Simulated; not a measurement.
# Ta3Te: the cost of one run

Program: an electronic-structure code. Level of theory: DFT PBE, scalar-relativistic, plane waves, PAW. These are calculated values, not measurements.

1 further run of the same task is left out (it didn't finish).

### Step 1. Starting point

Symmetry: Pm-3m, No. 221, cubic system. The conventional cell has a = 4.328 Å, b = 4.328 Å, c = 4.328 Å, α = 90.00°, β = 90.00°, γ = 90.00°. Around Ta (site symmetry 4/mmm) lie 8 Ta at 3.06 Å and 4 Te at 3.06 Å. Te (site symmetry m-3m) has 12 Ta at 3.06 Å as nearest neighbours.

As a file:

```
Ta Te
1.0
     4.32766    0.00000    0.00000
     0.00000    4.32766    0.00000
     0.00000    0.00000    4.32766
Ta Te
3 1
Direct
  0.00000 0.50000 0.50000
  0.50000 0.00000 0.50000
  0.50000 0.50000 0.00000
  0.00000 0.00000 0.00000
```

This is candidate A: Cu3Au (L1_2) type (Pm-3m, No. 221).

(A quick probe on a coarse mesh, which set the mesh and smearing, is not shown.)

### Step 3. A loose first relaxation (candidate A)

Input file input.yaml:

```yaml
crystal:
  lattice:
    - [4.3276647294, 0.0, 0.0]
    - [0.0, 4.3276647294, 0.0]
    - [0.0, 0.0, 4.3276647294]
  atoms:
    - { symbol: Ta, position: [0.0, 0.5, 0.5] }
    - { symbol: Ta, position: [0.5, 0.0, 0.5] }
    - { symbol: Ta, position: [0.5, 0.5, 0.0] }
    - { symbol: Te, position: [0.0, 0.0, 0.0] }
basis:
  ecutwfc: 420
kpoints:
  mp_grid: { grid: [4, 4, 4] }
hamiltonian:
  xc: pbe
scf:
  occupations: { method: gaussian, width: 0.1 }
  lower_state_search: "off"
output:
  forces: true
  stress: true
  eigenvalues: true
relax:
  adjacent_minimum: "off"
  f_tol: 0.04
  max_steps: 70
  cell: { stress_tol: 0.4 }
```

The run is started by

```console
$ dft run input.yaml --threads 1 --pin off --max-ram 2560MiB --backend cpu --events-out ev --progress --plain --runs-dir out
```

Q: Estimate wall time and peak memory on 1 thread of Intel Xeon 6975P-C (Granite Rapids), shared host.

About 7.6 s, with a peak of 0.37 GiB.
